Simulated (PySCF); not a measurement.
**Solver options tried on Xe²⁺ (triplet)**

The same problem is solved with other solver options, one edit a run.

Program: PySCF 2.14.0. Level of theory: each script names its method and basis. These are calculated values, not measurements.

5 further runs of the same task are left out: 1 for a known fault of the program, 4 that didn't finish.

### Step 1. The atom

Xe²⁺ (triplet): 1 atom, charge 2, spin multiplicity 3.

### Step 2. The base run

Contents of input.py:

```python
from pyscf import gto, scf, mp

mol = gto.M(
    atom='Xe 0 0 0',
    basis='lanl2dz',
    ecp={'Xe': 'lanl2dz'},
    charge=2,
    spin=2,
    verbose=4,
)
mf = scf.UHF(mol)
mf.kernel()
mp.MP2(mf).kernel()
mf.dip_moment()
print('orbital energies (hartree):', [e[max(0, n-3):n+3].round(4) for e, n in zip(mf.mo_energy, mol.nelec)])
```

On the command line:

```sh
$ python input.py
```

The log of this run is left out.

In short: E(SCF) = -14.046634 Eh, 7 cycles, E(MP2) − E(SCF) = -0.00333 Eh, ⟨S²⟩ = 2.000.

The triplet is typed in the script; nothing here shows that it is the ground state.

### Step 3. DIIS space 4

Run 1 changes DIIS space: default → 4.

Changes to input.py since step 2:

```diff
@@ -11,2 +11,3 @@
 mf = scf.UHF(mol)
+mf.diis_space = 4
 mf.kernel()
```

On the command line:

```sh
$ python input.py
```

Output:

```text
PySCF version 2.14.0

[INPUT] verbose = 4
[INPUT] num. atoms = 1
[INPUT] num. electrons = 6
[INPUT] charge = 2
[INPUT] spin (= nelec alpha-beta = 2S) = 2
[INPUT] symmetry False subgroup None
[INPUT] Mole.unit = angstrom
[INPUT] Symbol           X                Y                Z      unit          X                Y                Z       unit  Magmom
[INPUT]  1 Xe     0.000000000000   0.000000000000   0.000000000000 AA    0.000000000000   0.000000000000   0.000000000000 Bohr   0.0

nuclear repulsion = 0
number of shells = 4
number of NR pGTOs = 12
number of NR cGTOs = 8
basis = lanl2dz
ecp = {'Xe': 'lanl2dz'}

******** <class 'pyscf.scf.uhf.UHF'> ********
method = UHF
initial guess = minao
damping factor = 0
level_shift factor = 0
DIIS = <class 'pyscf.scf.diis.CDIIS'>
diis_start_cycle = 1
diis_space = 4
diis_damp = 0
SCF conv_tol = 1e-09
SCF conv_tol_grad = None
SCF max_cycles = 50
direct_scf = True
direct_scf_tol = 1e-13
number electrons alpha = 4  beta = 2
Set gradient conv threshold to 3.16228e-05
init E= -11.0736540961118
[... the frontier-level lines of each cycle are left out ...]

cycle= 1 E= -13.9690650975835  delta_E= -2.9  |g|= 0.31  |ddm|= 2.64
cycle= 2 E= -14.0454473989483  delta_E= -0.0764  |g|= 0.0369  |ddm|=  0.5
cycle= 3 E= -14.04661773413  delta_E= -0.00117  |g|= 0.00379  |ddm|= 0.0706
cycle= 4 E= -14.0466331922819  delta_E= -1.55e-05  |g|= 0.000593  |ddm|= 0.0083
cycle= 5 E= -14.0466336279793  delta_E= -4.36e-07  |g|= 3.69e-05  |ddm|= 0.0016
cycle= 6 E= -14.0466336295136  delta_E= -1.53e-09  |g|= 8.26e-06  |ddm|= 7.72e-05
cycle= 7 E= -14.0466336295926  delta_E= -7.9e-11  |g|= 3.51e-08  |ddm|= 2.15e-05
Extra cycle  E= -14.0466336295926  delta_E= -7.11e-15  |g|= 4.84e-09  |ddm|= 5.63e-08
converged SCF energy = -14.0466336295926  <S^2> = 2.0003605  2S+1 = 3.0002403

******** <class 'pyscf.mp.ump2.UMP2'> ********
nocc = (np.int64(4), np.int64(2)), nmo = (8, 8)
E(UMP2) = -14.0499590409943  E_corr = -0.00332541140165733
E(SCS-UMP2) = -14.0501656939859  E_corr = -0.00353206439328842
E_corr(same-spin) = -0.000528956871577358
E_corr(oppo-spin) = -0.00279645453007997

WARN: System has nonzero charge 2; the dipole moment is origin-dependent.
Location of origin: [0. 0. 0.]

Dipole moment(X, Y, Z, Debye): -0.00000,  0.00000, -0.00000
orbital energies (hartree): [array([-1.2198, -1.2198, -1.1603,  0.0013,  0.0013,  0.035 ]), array([-1.5683, -1.099 , -0.7323, -0.7323,  0.0494])]
```

Wall time 0.76 s (1 thread, shared host).

This run: E(SCF) = -14.046634 Eh (no change), 7 cycles, E(MP2) − E(SCF) = -0.00333 Eh, ⟨S²⟩ = 2.000.

### Step 4. DIIS space 12

Run 2 changes DIIS space: default → 12.

Changes to input.py since step 2:

```diff
@@ -11,2 +11,3 @@
 mf = scf.UHF(mol)
+mf.diis_space = 12
 mf.kernel()
```

On the command line:

```sh
$ python input.py
```

Output:

```text
[... 26 set-up lines left out, the same as in an earlier log ...]
diis_space = 12
[... 8 set-up lines left out, the same as in an earlier log ...]
init E= -11.0736540961118
[... the frontier-level lines of each cycle are left out ...]

cycle= 1 E= -13.9690650975835  delta_E= -2.9  |g|= 0.31  |ddm|= 2.64
cycle= 2 E= -14.0454473989483  delta_E= -0.0764  |g|= 0.0369  |ddm|=  0.5
cycle= 3 E= -14.04661773413  delta_E= -0.00117  |g|= 0.00379  |ddm|= 0.0706
cycle= 4 E= -14.0466331922819  delta_E= -1.55e-05  |g|= 0.000593  |ddm|= 0.0083
cycle= 5 E= -14.0466336279793  delta_E= -4.36e-07  |g|= 3.69e-05  |ddm|= 0.0016
cycle= 6 E= -14.0466336295307  delta_E= -1.55e-09  |g|= 7.25e-06  |ddm|= 7.91e-05
cycle= 7 E= -14.0466336295926  delta_E= -6.19e-11  |g|= 1.78e-09  |ddm|= 1.91e-05
Extra cycle  E= -14.0466336295926  delta_E= 3.55e-15  |g|= 2.15e-10  |ddm|= 3.14e-09
converged SCF energy = -14.0466336295926  <S^2> = 2.0003605  2S+1 = 3.0002403

******** <class 'pyscf.mp.ump2.UMP2'> ********
nocc = (np.int64(4), np.int64(2)), nmo = (8, 8)
E(UMP2) = -14.0499590410243  E_corr = -0.00332541143171794
E(SCS-UMP2) = -14.0501656940169  E_corr = -0.00353206442427668
E_corr(same-spin) = -0.000528956877444064
E_corr(oppo-spin) = -0.00279645455427388

WARN: System has nonzero charge 2; the dipole moment is origin-dependent.
Location of origin: [0. 0. 0.]

Dipole moment(X, Y, Z, Debye): -0.00000, -0.00000, -0.00000
orbital energies (hartree): [array([-1.2198, -1.2198, -1.1603,  0.0013,  0.0013,  0.035 ]), array([-1.5683, -1.099 , -0.7323, -0.7323,  0.0494])]
```

Run time: 0.59 s. Hardware: 1 thread, shared host.

This run: E(SCF) = -14.046634 Eh (no change), 7 cycles, E(MP2) − E(SCF) = -0.00333 Eh, ⟨S²⟩ = 2.000.

### Step 5. Damping 0.2

Run 3 changes damping: none → 0.2.

Changes to input.py since step 2:

```diff
@@ -11,2 +11,4 @@
 mf = scf.UHF(mol)
+mf.damp = 0.2
+mf.diis_start_cycle = 8
 mf.kernel()
```

On the command line:

```sh
$ python input.py
```

Output:

```text
[... 22 set-up lines left out, the same as in an earlier log ...]
damping factor = 0.2
[... 2 set-up lines left out, the same as in an earlier log ...]
diis_start_cycle = 8
diis_space = 8
[... 8 set-up lines left out, the same as in an earlier log ...]
init E= -11.0736540961118
[... the frontier-level lines of each cycle are left out ...]

cycle= 1 E= -13.9690650975835  delta_E= -2.9  |g|= 0.31  |ddm|= 2.64
cycle= 2 E= -14.0416316689508  delta_E= -0.0726  |g|= 0.0786  |ddm|= 0.422
cycle= 3 E= -14.0461590652176  delta_E= -0.00453  |g|= 0.0236  |ddm|= 0.105
cycle= 4 E= -14.0465804784148  delta_E= -0.000421  |g|= 0.00767  |ddm|= 0.0322
cycle= 5 E= -14.0466266129792  delta_E= -4.61e-05  |g|= 0.0027  |ddm|= 0.0106
cycle= 6 E= -14.0466325361869  delta_E= -5.92e-06  |g|= 0.00103  |ddm|= 0.00377
cycle= 7 E= -14.0466334352023  delta_E= -8.99e-07  |g|= 0.000424  |ddm|= 0.00145
cycle= 8 E= -14.0466336117223  delta_E= -1.77e-07  |g|= 0.000124  |ddm|= 0.000754
cycle= 9 E= -14.0466336277488  delta_E= -1.6e-08  |g|= 3.93e-05  |ddm|= 0.000225
cycle= 10 E= -14.04663362959  delta_E= -1.84e-09  |g|= 1.5e-06  |ddm|= 0.000105
cycle= 11 E= -14.0466336295926  delta_E= -2.63e-12  |g|= 1.51e-07  |ddm|= 3.7e-06
Extra cycle  E= -14.0466336295926  delta_E= -2.66e-14  |g|= 4.08e-08  |ddm|= 2.81e-07
converged SCF energy = -14.0466336295926  <S^2> = 2.0003605  2S+1 = 3.0002403

******** <class 'pyscf.mp.ump2.UMP2'> ********
nocc = (np.int64(4), np.int64(2)), nmo = (8, 8)
E(UMP2) = -14.0499590409942  E_corr = -0.00332541140156722
E(SCS-UMP2) = -14.0501656939737  E_corr = -0.00353206438106977
E_corr(same-spin) = -0.00052895688555103
E_corr(oppo-spin) = -0.00279645451601619

WARN: System has nonzero charge 2; the dipole moment is origin-dependent.
Location of origin: [0. 0. 0.]

Dipole moment(X, Y, Z, Debye): -0.00000,  0.00000, -0.00000
orbital energies (hartree): [array([-1.2198, -1.2198, -1.1603,  0.0013,  0.0013,  0.035 ]), array([-1.5683, -1.099 , -0.7323, -0.7323,  0.0494])]
```

Run time: 0.62 s. Hardware: 1 thread, shared host.

This run: E(SCF) = -14.046634 Eh (no change), 11 cycles, E(MP2) − E(SCF) = -0.00333 Eh, ⟨S²⟩ = 2.000.

The script also starts DIIS later, which adds to the count of cycles.

### Step 6. All runs together

```tsv
run	E(SCF) (hartree)	from base (eV)	cycles	gap, α spin (eV)	after the SCF
base	-14.046634	0	7	31.61	MP2 correlation -0.090 eV
DIIS space 4	-14.046634	0.0000	7	31.61	MP2 correlation -0.090 eV
DIIS space 12	-14.046634	0.0000	7	31.61	MP2 correlation -0.090 eV
damping 0.2	-14.046634	0.0000	11	31.61	MP2 correlation -0.090 eV
```

Wall time on 1 thread, shared host, start-up included: base 0.9 s; DIIS space 4 0.76 s; DIIS space 12 0.59 s; damping 0.2 0.62 s.

Distance from each run's final energy (log10 hartree) by cycle:

```tsv
run	cycle 1	cycle 2	cycle 3	cycle 5	cycle 8	cycle 12
base	-1.1	-2.9	-4.8	-8.8	done	done
DIIS space 4	-1.1	-2.9	-4.8	-8.8	done	done
DIIS space 12	-1.1	-2.9	-4.8	-8.8	done	done
damping 0.2	-1.1	-2.3	-3.3	-5.2	-7.7	done
```

What this shows: With DIIS space 4 or DIIS space 12 or damping 0.2 the SCF ends at the base energy. The base needs 7 cycles and the run with damping 0.2 needs 11. The cycles with DIIS space 12 repeat those of the base digit for digit, so the setting never acted.
